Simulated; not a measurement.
**Rh2I: one candidate structure**

Where does Rh2I go from the start given, AlB2 type (P6/mmm, No. 191)?

Computed with an electronic-structure code (DFT PBE, scalar-relativistic, plane waves, PAW, unless a step's input says otherwise).

## 1. The starting structure

Symmetry: P6/mmm, No. 191, hexagonal system. The conventional cell has a = 4.089 Å, b = 4.089 Å, c = 4.415 Å, α = 90.00°, β = 90.00°, γ = 120.00°. Rh (site symmetry -6m2) is surrounded by 3 Rh at 2.36 Å and 6 I at 3.23 Å. Around I (site symmetry 6/mmm) lie 12 Rh at 3.23 Å.

Coordinates:

```xyz
3
Lattice="4.0887 0.0000 0.0000 -2.0444 3.5409 0.0000 0.0000 0.0000 4.4147" Properties=species:S:1:pos:R:3 pbc="T T T"
Rh    0.0000    2.3606    2.2074
Rh    2.0444    1.1803    2.2074
I     0.0000    0.0000    0.0000
```

## 2. Quick check of gap, pressure and forces

The input, input.yaml:

```yaml
crystal:
  lattice:
    - [4.088733111, 0.0, 0.0]
    - [-2.0443665555, 3.5409467434, 0.0]
    - [0.0, 0.0, 4.4147450534]
  atoms:
    - { symbol: Rh, position: [0.3333333333, 0.6666666667, 0.5], spin: 1.0 }
    - { symbol: Rh, position: [0.6666666667, 0.3333333333, 0.5], spin: 1.0 }
    - { symbol: I, position: [0.0, 0.0, 0.0] }
basis:
  ecutwfc: 420
kpoints:
  mp_grid: { grid: [6, 6, 4] }
hamiltonian:
  xc: pbe
scf:
  occupations: { method: gaussian, width: 0.1 }
  lower_state_search: "off"
output:
  forces: true
  stress: true
  eigenvalues: true
  populations: true
magnetization:
  spin_polarized: true
```

The run is started by

```console
dft run input.yaml --threads 1 --pin off --max-ram 2560MiB --backend cpu --events-out ev --progress --plain --runs-dir out
```

The program printed (excerpt; [...] marks lines left out):

```text
[...]
SCF converged after 23 iterations
Magnetization: -0.0001 μB (25.5000 up, 25.5000 down)
Absolute magnetization: 0.0001 μB (∫|ρ↑−ρ↓|, with the PAW one-centre terms)
Spin contamination: 0.0000 ħ² per cell (⟨S²⟩ above its minimum at these occupations)
Per-site moments (μB) at R_I (Å): [(-2.7724399159751755e-5, 0.9737603544378297), (-2.7724399159828624e-5, 0.9737603544378297), (2.939339335840235e-7, 1.333152071279537)]
Free energy (F): -20315.997170 eV
[...]
E sigma→0 (E₀):  -20315.986666 eV
Entropy (-TS):   -0.021009 eV (-7.003 meV/atom)
Fermi energy:    14.287921 eV
[...]
--- Forces (eV/Å), atoms counted from 1 ---
  atom   1  Rh     0.00000000     0.00000000     0.00000000
  atom   2  Rh     0.00000000    -0.00000000     0.00000000
  atom   3  I      0.00000000    -0.00000000     0.00000000
[...]
--- Stress (GPa, compression-positive) ---
        7.764808       0.000000       0.000000
        0.000000       7.764808       0.000000
        0.000000       0.000000      -3.325653
  P = ⅓ Tr σ = 4.0680 GPa (40.680 kbar)
--- Band table (eV; the first three rows and the last of 42) ---
[...]
--- Löwdin populations: 3 sites ---
  site symbol       q [e]    m [muB]
     0     Rh     16.9315    -0.0000
     1     Rh     16.9315    -0.0000
     2      I     16.9060    -0.0000
  spilling = 0.004529 (of n_electrons = 51.000000)
```

It took 8.6 s on 1 thread of Intel Xeon Platinum 8375C at 2.90GHz (Ice Lake), shared host; peak memory 0.42 GiB.

By site:

```
atom  Löwdin electrons
 Rh1             16.93
 Rh2             16.93
  I3             16.91
```

The Löwdin counts miss 0.23 of the 51 electrons, which the atomic orbitals do not span, so they are no charges.

The probe gives pressure 4.1 GPa, largest force 0.00 eV/Å, gap on this mesh none (metal). Stress or forces are large, so a loose relaxation on a coarse mesh comes first.

## 3. A loose first relaxation

The input, input.yaml:

```yaml
crystal:
  lattice:
    - [4.088733111, 0.0, 0.0]
    - [-2.0443665555, 3.5409467434, 0.0]
    - [0.0, 0.0, 4.4147450534]
  atoms:
    - { symbol: Rh, position: [0.3333333333, 0.6666666667, 0.5] }
    - { symbol: Rh, position: [0.6666666667, 0.3333333333, 0.5] }
    - { symbol: I, position: [0.0, 0.0, 0.0] }
basis:
  ecutwfc: 420
kpoints:
  mp_grid: { grid: [6, 6, 4] }
hamiltonian:
  xc: pbe
scf:
  occupations: { method: gaussian, width: 0.1 }
  lower_state_search: "off"
output:
  forces: true
  stress: true
  eigenvalues: true
relax:
  adjacent_minimum: "off"
  f_tol: 0.04
  max_steps: 70
  cell: { stress_tol: 0.4 }
```

The run is started by

```console
dft run input.yaml --threads 1 --pin off --max-ram 2560MiB --backend cpu --events-out ev --progress --plain --runs-dir out
```

The program printed:

```text
Warning: RAYON_NUM_THREADS=1 ignored (pool sized by the plan → 1); use --threads N
Engine: dft, x86_64-unknown-linux-gnu
Pseudopotentials: kind: paw
Pseudopotential: Rh, paw, valence charge 17, recommended cutoff 420 eV (normal), Rh.paw
Pseudopotential: I, paw, valence charge 17, recommended cutoff 420 eV (normal), I.paw
Functional definition: PBE
  parameter kappa = 0.804
  parameter beta = 0.06672455060314922
  exchange = pbe_x(kappa = kappa, mu = beta*pi^2/3)
  correlation = pbe_c(beta = beta)
Crystal: 3 atoms, lattice volume = 63.917 Å³
Basis set: ecut = 420 eV, 1215 PW (Γ), exchange–correlation on 60×60×60 points (8 copies of the dense FFT grid, shifted against one another)
Bands: 31, of which v1, the nominal top of the filled ones, is band 26 counted from 1 (25 counted from 0)
Symmetry: 24 space group operations
Space group: P6/mmm (ITA 191), of the structure as read, at distance tolerance 4.0e-5 Å
k-points: 21 of 144
Non-local potential: Rh, projectors of the file, l = 0: 3, l = 1: 2, l = 2: 2, l = 3: 1
Non-local potential: I, projectors of the file, l = 0: 2, l = 1: 2, l = 2: 2, l = 3: 2
PAW form: soft (Blöchl's): semilocal exchange-correlation on the pseudo side does not see the compensation charge
PAW one-centre angular grid: Rh, 590 points (default); XC on 64 Gauss nodes
PAW one-centre angular grid: I, 590 points (default); XC on 64 Gauss nodes
Initial density: superposition of atomic densities (neutral atoms: chi_scale 0, normalization atom), corrected by the library's trained network
Initial wavefunctions: pseudopotential atomic-orbital guess
Functional: x = pbe(κ = 0.804, μ = 0.2195149727645171), c = pbe(β = 0.06672455060314922)
SCF iter   1: F=—  HF=-20316.003064 eV  |F-HF|=—  |Δ(HF+E_count)|=         —  Δρ=1.75e-2  dr2=3.96e-2  ethr=1.77e-3  ⟨swp⟩=6.7  Hψ=2778  notcnv=0
preconditioner: auto → Kerker (q_TF=auto, 2.628 Å⁻¹)  [metal: Δε(μ)=0.020 eV  Ē_g=7.027 eV  σ=0.100 eV  W_gap=0.11  n_scr=20 (ndim 8)  ℏωp=23.2 eV  f_vac=0.000  D(μ)=3.95/eV (n_scr^D=28)]
SCF iter   2: F=—  HF=-20315.998883 eV  |F-HF|=—  |Δ(HF+E_count)|=   4.18e-3  Δρ=8.61e-3  dr2=1.12e-2  ethr=7.77e-5  ⟨swp⟩=1.5  Hψ=833  notcnv=0
SCF iter   3: F=—  HF=-20315.997162 eV  |F-HF|=—  |Δ(HF+E_count)|=   1.72e-3  Δρ=8.91e-4  dr2=4.49e-4  ethr=2.20e-5  ⟨swp⟩=1.1  Hψ=692  notcnv=0
SCF iter   4: F=—  HF=-20315.997195 eV  |F-HF|=—  |Δ(HF+E_count)|=   3.25e-5  Δρ=3.78e-4  dr2=3.56e-5  ethr=8.80e-7  ⟨swp⟩=2.0  Hψ=897  notcnv=0
SCF iter   5: F=—  HF=-20315.997169 eV  |F-HF|=—  |Δ(HF+E_count)|=   2.55e-5  Δρ=1.04e-4  dr2=5.59e-6  ethr=6.99e-8  ⟨swp⟩=2.7  Hψ=1163  notcnv=0
SCF iter   6: F=—  HF=-20315.997170 eV  |F-HF|=—  |Δ(HF+E_count)|=   9.20e-7  Δρ=4.32e-5  dr2=9.37e-7  ethr=1.10e-8  ⟨swp⟩=2.3  Hψ=962  notcnv=0
SCF iter   7: F=—  HF=-20315.997170 eV  |F-HF|=—  |Δ(HF+E_count)|=   2.34e-8  Δρ=9.16e-6  dr2=1.43e-7  ethr=1.84e-9  ⟨swp⟩=2.3  Hψ=899  notcnv=0
SCF iter   8: F=-20315.997170 eV  HF=-20315.997170 eV  |F-HF|=1.09e-8  |Δ(HF+E_count)|=   8.23e-9  Δρ=3.49e-6  dr2=1.58e-8  ethr=1.96e-10  ⟨swp⟩=6.4  Hψ=2484  notcnv=0
SCF 1 converged in 8 iterations: F = -20315.997170 eV  dr2 = 1.58e-8
relax step   1: F+E_penalty+E_count = -20315.99716996 eV  Δ(F+E_penalty+E_count) = +0.000e0 eV  max|allowed force component| = 1.110e-16 eV/Å  Δτ_max = 0.0000 Å  P = +4.068 GPa  Ω = 63.917 Å³  (8 SCF iters, dr2 threshold 1.00e-7 eV, accepted)
Crystal: 3 atoms, lattice volume = 64.371 Å³
Basis set: ecut = 420 eV, 1233 PW (Γ), exchange–correlation on 60×60×60 points (8 copies of the dense FFT grid, shifted against one another)
Initial density: handed on by an earlier stage of this run
Initial wavefunctions: those handed on with the density
iter 1 solved again at ethr=4.43e-5 eV; its pass at ethr=3.10e-3 eV (dr2=2.26e-2 eV) is discarded
SCF iter   1: F=—  HF=-20316.147298 eV  |F-HF|=—  |Δ(HF+E_count)|=         —  Δρ=6.07e-3  dr2=2.30e-2  ethr=4.43e-5  ⟨swp⟩=2.0  Hψ=3860  notcnv=0
preconditioner: auto → Kerker (q_TF=auto, 2.624 Å⁻¹)  [metal: Δε(μ)=0.056 eV  Ē_g=6.844 eV  σ=0.100 eV  W_gap=0.31  n_scr=20 (ndim 8)  ℏωp=23.1 eV  f_vac=0.000  D(μ)=6.20/eV (n_scr^D=70)]
SCF iter   2: F=—  HF=-20316.145072 eV  |F-HF|=—  |Δ(HF+E_count)|=   2.23e-3  Δρ=2.92e-3  dr2=7.92e-3  ethr=4.43e-5  ⟨swp⟩=1.0  Hψ=651  notcnv=0
SCF iter   3: F=—  HF=-20316.143765 eV  |F-HF|=—  |Δ(HF+E_count)|=   1.31e-3  Δρ=7.24e-4  dr2=5.51e-4  ethr=1.55e-5  ⟨swp⟩=1.3  Hψ=657  notcnv=0
SCF iter   4: F=—  HF=-20316.143714 eV  |F-HF|=—  |Δ(HF+E_count)|=   5.04e-5  Δρ=2.44e-4  dr2=3.77e-5  ethr=1.08e-6  ⟨swp⟩=2.0  Hψ=878  notcnv=0
SCF iter   5: F=—  HF=-20316.143732 eV  |F-HF|=—  |Δ(HF+E_count)|=   1.77e-5  Δρ=8.66e-5  dr2=1.08e-5  ethr=7.38e-8  ⟨swp⟩=2.2  Hψ=942  notcnv=0
SCF iter   6: F=—  HF=-20316.143733 eV  |F-HF|=—  |Δ(HF+E_count)|=   5.30e-7  Δρ=3.72e-5  dr2=9.25e-7  ethr=2.13e-8  ⟨swp⟩=2.0  Hψ=850  notcnv=0
SCF iter   7: F=-20316.143733 eV  HF=-20316.143733 eV  |F-HF|=6.80e-8  |Δ(HF+E_count)|=   7.84e-8  Δρ=1.85e-5  dr2=1.11e-7  ethr=5.88e-10  ⟨swp⟩=6.0  Hψ=2572  notcnv=0
SCF 2 converged in 7 iterations: F = -20316.143733 eV  dr2 = 1.11e-7
relax step   2: F+E_penalty+E_count = -20316.14373255 eV  Δ(F+E_penalty+E_count) = -1.466e-1 eV  max|allowed force component| = 7.710e-17 eV/Å  Δτ_max = 0.0000 Å  P = -0.735 GPa  Ω = 64.371 Å³  energy of the carried Pulay correction = -6.825e-4 eV  (7 SCF iters, dr2 threshold 3.00e-7 eV, accepted)
Crystal: 3 atoms, lattice volume = 61.744 Å³
Basis set: ecut = 420 eV, 1207 PW (Γ), exchange–correlation on 60×60×60 points (8 copies of the dense FFT grid, shifted against one another)
iter 1 solved again at ethr=1.76e-4 eV; its pass at ethr=3.10e-3 eV (dr2=8.97e-2 eV) is discarded
SCF iter   1: F=—  HF=-20316.203279 eV  |F-HF|=—  |Δ(HF+E_count)|=         —  Δρ=8.03e-3  dr2=9.04e-2  ethr=1.76e-4  ⟨swp⟩=1.1  Hψ=3460  notcnv=0
preconditioner: auto → Kerker (q_TF=auto, 2.643 Å⁻¹)  [metal: Δε(μ)=0.039 eV  Ē_g=7.021 eV  σ=0.100 eV  W_gap=0.22  n_scr=20 (ndim 8)  ℏωp=23.6 eV  f_vac=0.000  D(μ)=5.77/eV (n_scr^D=70)]
SCF iter   2: F=—  HF=-20316.192529 eV  |F-HF|=—  |Δ(HF+E_count)|=   1.07e-2  Δρ=4.58e-3  dr2=3.46e-2  ethr=1.76e-4  ⟨swp⟩=1.1  Hψ=653  notcnv=0
SCF iter   3: F=—  HF=-20316.185549 eV  |F-HF|=—  |Δ(HF+E_count)|=   6.98e-3  Δρ=9.07e-4  dr2=6.50e-4  ethr=6.79e-5  ⟨swp⟩=1.8  Hψ=715  notcnv=0
SCF iter   4: F=—  HF=-20316.185544 eV  |F-HF|=—  |Δ(HF+E_count)|=   5.35e-6  Δρ=3.46e-4  dr2=5.50e-5  ethr=1.27e-6  ⟨swp⟩=2.0  Hψ=896  notcnv=0
SCF iter   5: F=—  HF=-20316.185559 eV  |F-HF|=—  |Δ(HF+E_count)|=   1.56e-5  Δρ=1.06e-4  dr2=9.39e-6  ethr=1.08e-7  ⟨swp⟩=2.0  Hψ=917  notcnv=0
SCF iter   6: F=—  HF=-20316.185559 eV  |F-HF|=—  |Δ(HF+E_count)|=   4.01e-8  Δρ=3.76e-5  dr2=1.93e-6  ethr=1.84e-8  ⟨swp⟩=2.0  Hψ=1066  notcnv=0
SCF iter   7: F=-20316.185559 eV  HF=-20316.185559 eV  |F-HF|=1.67e-7  |Δ(HF+E_count)|=   6.52e-8  Δρ=1.30e-5  dr2=2.89e-7  ethr=5.88e-10  ⟨swp⟩=4.6  Hψ=2843  notcnv=0
SCF 3 converged in 7 iterations: F = -20316.185559 eV  dr2 = 2.89e-7
relax step   3: F+E_penalty+E_count = -20316.18555889 eV  Δ(F+E_penalty+E_count) = -4.183e-2 eV  max|allowed force component| = 1.110e-16 eV/Å  Δτ_max = 0.0000 Å  P = +0.517 GPa  Ω = 61.744 Å³  energy of the carried Pulay correction = +8.178e-5 eV  (7 SCF iters, dr2 threshold 3.00e-7 eV, accepted)
[... 12 lines left out ...]
relax step   4: F+E_penalty+E_count = -20316.22027652 eV  Δ(F+E_penalty+E_count) = -3.472e-2 eV  max|allowed force component| = 3.624e-17 eV/Å  Δτ_max = 0.0000 Å  P = +0.506 GPa  Ω = 59.764 Å³  energy of the carried Pulay correction = +5.763e-4 eV  (7 SCF iters, dr2 threshold 3.00e-7 eV, accepted)
[... 12 lines left out ...]
relax step   5: F+E_penalty+E_count = -20316.27586221 eV  Δ(F+E_penalty+E_count) = -5.559e-2 eV  max|allowed force component| = 2.236e-17 eV/Å  Δτ_max = 0.0000 Å  P = +0.143 GPa  Ω = 57.936 Å³  energy of the carried Pulay correction = +1.030e-3 eV  (7 SCF iters, dr2 threshold 3.00e-7 eV, accepted)
[... 11 lines left out ...]
relax step   6: F+E_penalty+E_count = -20316.33539894 eV  Δ(F+E_penalty+E_count) = -5.954e-2 eV  max|allowed force component| = 6.168e-17 eV/Å  Δτ_max = 0.0000 Å  P = +0.478 GPa  Ω = 56.049 Å³  energy of the carried Pulay correction = +1.541e-3 eV  (6 SCF iters, dr2 threshold 3.00e-7 eV, accepted)
[... 11 lines left out ...]
relax step   7: F+E_penalty+E_count = -20316.35306682 eV  Δ(F+E_penalty+E_count) = -1.767e-2 eV  max|allowed force component| = 4.626e-18 eV/Å  Δτ_max = 0.0000 Å  P = +1.090 GPa  Ω = 54.254 Å³  energy of the carried Pulay correction = +2.028e-3 eV  (6 SCF iters, dr2 threshold 3.00e-7 eV, accepted)
[... 11 lines left out ...]
relax step   8: F+E_penalty+E_count = -20316.35542394 eV  Δ(F+E_penalty+E_count) = -2.357e-3 eV  max|allowed force component| = 3.701e-17 eV/Å  Δτ_max = 0.0000 Å  P = -0.449 GPa  Ω = 55.567 Å³  energy of the carried Pulay correction = +1.560e-3 eV  (6 SCF iters, dr2 threshold 3.00e-7 eV, accepted)
[... 11 lines left out ...]
relax step   9: F+E_penalty+E_count = -20316.35888955 eV  Δ(F+E_penalty+E_count) = -3.466e-3 eV  max|allowed force component| = 3.701e-17 eV/Å  Δτ_max = 0.0000 Å  P = +0.019 GPa  Ω = 55.011 Å³  energy of the carried Pulay correction = +1.743e-3 eV  (6 SCF iters, dr2 threshold 3.00e-7 eV, accepted)
Basis set: ecut = 420 eV, 1073 PW (Γ), exchange–correlation on 60×60×48 points (8 copies of the dense FFT grid, shifted against one another)
Initial wavefunctions: pseudopotential atomic-orbital guess (no wavefunctions were taken with the density)
iter 1 solved again at ethr=3.00e-7 eV; its pass at ethr=3.10e-3 eV (dr2=1.53e-4 eV) is discarded
SCF iter   1: F=—  HF=-20316.356096 eV  |F-HF|=—  |Δ(HF+E_count)|=         —  Δρ=1.88e-3  dr2=5.28e-5  ethr=3.00e-7  ⟨swp⟩=3.1  Hψ=4229  notcnv=0
preconditioner: auto → Kerker (q_TF=auto, 2.694 Å⁻¹)  [metal: Δε(μ)=0.035 eV  Ē_g=7.333 eV  σ=0.100 eV  W_gap=0.19  n_scr=20 (ndim 8)  ℏωp=25.0 eV  f_vac=0.000  D(μ)=4.22/eV (n_scr^D=44)]
SCF iter   2: F=—  HF=-20316.359885 eV  |F-HF|=—  |Δ(HF+E_count)|=   3.79e-3  Δρ=9.59e-4  dr2=1.33e-5  ethr=1.03e-7  ⟨swp⟩=1.2  Hψ=677  notcnv=0
SCF iter   3: F=—  HF=-20316.361172 eV  |F-HF|=—  |Δ(HF+E_count)|=   1.29e-3  Δρ=4.33e-5  dr2=1.03e-7  ethr=2.61e-8  ⟨swp⟩=1.3  Hψ=662  notcnv=0
SCF iter   4: F=—  HF=-20316.361176 eV  |F-HF|=—  |Δ(HF+E_count)|=   4.02e-6  Δρ=5.99e-6  dr2=5.99e-9  ethr=2.03e-10  ⟨swp⟩=2.0  Hψ=1029  notcnv=0
iter 5 did not close the SCF: its close was put off for the readings that it lacked (scf_convergence_deferred on its scf_iter line)
SCF iter   5: F=-20316.361176 eV  HF=-20316.361176 eV  |F-HF|=8.51e-10  |Δ(HF+E_count)|=   5.56e-9  Δρ=1.38e-6  dr2=1.22e-9  ethr=1.17e-11  ⟨swp⟩=2.3  Hψ=1174  notcnv=0
SCF iter   6: F=-20316.361176 eV  HF=-20316.361176 eV  |F-HF|=1.35e-10  |Δ(HF+E_count)|=  9.09e-11  Δρ=5.61e-7  dr2=2.08e-10  ethr=2.40e-12  ⟨swp⟩=4.7  Hψ=2502  notcnv=0
SCF 10 converged in 6 iterations: F = -20316.361176 eV  dr2 = 2.08e-10
relax step  10: F+E_penalty+E_count = -20316.36117602 eV  Δ(F+E_penalty+E_count) = -2.286e-3 eV  max|allowed force component| = 1.850e-17 eV/Å  Δτ_max = 0.0000 Å  P = +0.110 GPa  Ω = 55.011 Å³  stress off target by 1.69e-1 GPa  SCF on the basis re-selected at this cell (its energy is not comparable with the rows above)  (6 SCF iters)
basis re-selected at this cell: Δ(F+E_penalty+E_count) = -2.286e-3 eV, ΔP = +0.091 GPa vs the last step (what re-selecting the basis moved, of the pressure what is left beyond the Pulay correction that the steps carried, after the strain that the cell walked since its last selection, with what the two solves' SCF thresholds leave and, on support functions, any second-order correction that the steps lacked; it is no measure of the basis error at this ecutwfc). The dense FFT grid was sized anew with the basis: this SCF ran on 30×30×24 points, the steps before it on 30×30×30, so part of this shift can come from that change (see relax.cell in the input reference). This SCF's stress stands 1.69e-1 GPa from its target on what of the cell is left free (relax.cell.stress_tol is 4.00e-1 GPa) and its largest allowed force component is 1.85e-17 eV/Å (relax.f_tol is 4.00e-2 eV/Å): within both
SCF converged after 6 iterations
Free energy (F): -20316.361176 eV
Harris-Foulkes:  -20316.361176 eV  (|F-HF|=1.35e-10)
Internal energy: -20316.340081 eV  (E = F + TS)
E sigma→0 (E₀):  -20316.350629 eV
Entropy (-TS):   -0.021095 eV (-7.032 meV/atom)
Fermi energy:    17.594266 eV
--- Per-component energies (eV) ---
  E_band       = -536.518331
  E_kinetic    = 1341.357936
  E_local      = -4996.156467  (includes V_loc(G=0)·N_el)
  E_nonlocal   = 624.393789
  E_hartree    = 2069.632747
  E_xc         = -571.634591
  E_vxc        = -685.362142  (∫ρ·V_xc dr)
  E_paw        = -11991.291179  (= ΣΔE_a)
  E_vpaw       = -960.019646  (= ΣTr[D̂ρ^β])
  E_aug_tail   = 0.001722  (compensation charges beyond the density's cutoff)
  E_ewald      = -6792.644038
  E_smearing   = -0.021095  (= −TS)
  E_closure    = 0.000000  (closes the sum)
  Σ components = -20316.361176   (vs F -20316.361176, Δ=0.00e0)
--- Forces (eV/Å), atoms counted from 1 ---
  atom   1  Rh     0.00000000    -0.00000000     0.00000000
  atom   2  Rh     0.00000000     0.00000000     0.00000000
  atom   3  I      0.00000000    -0.00000000     0.00000000
  max |Σ_I F_I| component: 1.85e-17 eV/Å
--- Stress (GPa, compression-positive) ---
        0.169057      -0.000000       0.000000
       -0.000000       0.169057       0.000000
        0.000000       0.000000      -0.007002
  P = ⅓ Tr σ = 0.1104 GPa (1.104 kbar)
--- Band table (eV; the first three rows and the last of 21) ---
  k-point 0: bands = ["-60.5064", "-60.4089", "-29.6221", "-29.6116", "-29.6116", "-29.5960", "-29.5960", "-28.7067", "-28.7067", "-28.3136", "-28.3136", "-28.1823", "-28.0917", "1.7834", "11.5838", "11.5838", "13.8252", "15.0135", "15.0135", "15.5523", "15.5523", "15.6360", "15.7017", "16.5229", "17.0290", "17.0290", "18.1662", "18.1662", "20.8841", "20.8841", "24.4935"]
  k-point 1: bands = ["-60.5045", "-60.4071", "-29.6099", "-29.6099", "-29.6067", "-29.6009", "-29.6009", "-28.7050", "-28.7050", "-28.3102", "-28.3102", "-28.2159", "-28.1211", "2.4947", "11.6537", "12.1711", "12.1711", "14.5602", "14.5602", "15.2847", "15.2847", "15.5913", "15.9777", "15.9777", "16.6829", "17.1249", "18.4934", "18.4934", "22.6181", "22.6181", "25.2527"]
  k-point 2: bands = ["-60.5026", "-60.4054", "-29.6082", "-29.6082", "-29.6058", "-29.6058", "-29.5913", "-28.7032", "-28.7032", "-28.3067", "-28.3067", "-28.2493", "-28.1503", "3.5571", "9.1022", "13.1771", "13.1771", "14.0324", "14.0324", "14.7431", "14.7431", "15.2849", "15.2849", "16.3276", "18.0835", "18.5558", "18.5558", "19.5235", "21.1707", "24.8884", "25.2058"]
  k-point 20: bands = ["-60.4541", "-60.4541", "-29.6087", "-29.6087", "-29.6057", "-29.6057", "-29.5908", "-28.7504", "-28.5052", "-28.5052", "-28.2606", "-28.1992", "-28.1992", "3.6395", "9.7908", "11.8577", "11.8577", "14.4331", "14.4331", "14.6589", "14.7590", "16.6941", "16.6941", "16.9784", "17.6264", "17.6264", "18.2241", "19.2127", "19.2127", "22.6172", "22.6172"]
--- Relaxed structure (9 steps of the walk, 9 accepted, 1 SCFs on fresh bases) ---
  F+E_penalty+E_count = -20316.36117602 eV   max|allowed force component| = 1.850e-17 eV/Å   (the final SCF, on the basis selected at the relaxed cell)
  cell:  # Å, volume = 55.0108 Å³
    - [4.467140223947496, -2.139951239600861e-33, 0.0]
    - [-2.233570111973748, 3.868656916205837, 0.0]
    - [0.0, 0.0, 3.183155115918541]
  atoms:
    - { symbol: Rh, position: [0.3333333333333333, 0.6666666666666666, 0.5] }
    - { symbol: Rh, position: [0.6666666666666666, 0.3333333333333333, 0.5] }
    - { symbol: I, position: [7.470835627288359e-35, -1.299322745671683e-34, 0.0] }
```

Run time: 20 s. Hardware: 1 thread of Intel Xeon Platinum 8375C at 2.90GHz (Ice Lake), shared host; peak memory 0.41 GiB.

Step by step:

| step | E - E(step 1) (eV/cell) | largest force component (eV/Å) | pressure (GPa) | volume (Å³) |
| --- | --- | --- | --- | --- |
| 1 | 0.0000 | 0.0000 | 4.07 | 63.92 |
| 2 | -0.1466 | 0.0000 | -0.74 | 64.37 |
| 3 | -0.1884 | 0.0000 | 0.52 | 61.74 |
| 4 | -0.2231 | 0.0000 | 0.51 | 59.76 |
| 5 | -0.2787 | 0.0000 | 0.14 | 57.94 |
| 6 | -0.3382 | 0.0000 | 0.48 | 56.05 |
| 7 | -0.3559 | 0.0000 | 1.09 | 54.25 |
| 8 | -0.3583 | 0.0000 | -0.45 | 55.57 |
| 9 | -0.3617 | 0.0000 | 0.02 | 55.01 |
| 10 | -0.3640 | 0.0000 | 0.11 | 55.01 |

Step 1 is the start. Step 10 repeats the geometry before it on a plane-wave basis chosen anew for that cell, so its energy need not be comparable with the rows above.

|  | before | after | change |
| --- | --- | --- | --- |
| a (Å) | 4.089 | 4.467 | +9.3 % |
| b (Å) | 4.089 | 4.467 | +9.3 % |
| c (Å) | 4.415 | 3.183 | -27.9 % |
| volume (Å³/atom) | 21.31 | 18.34 | -13.9 % |
| shortest distance (Å) | 2.361 | 2.579 | +9.3 % |
| space group (0.01 Å) | P6/mmm | P6/mmm | same |

The run keeps the 24 symmetry operations of the start, so it could not have lowered the symmetry.

(Part 1 of 3 ends here.)
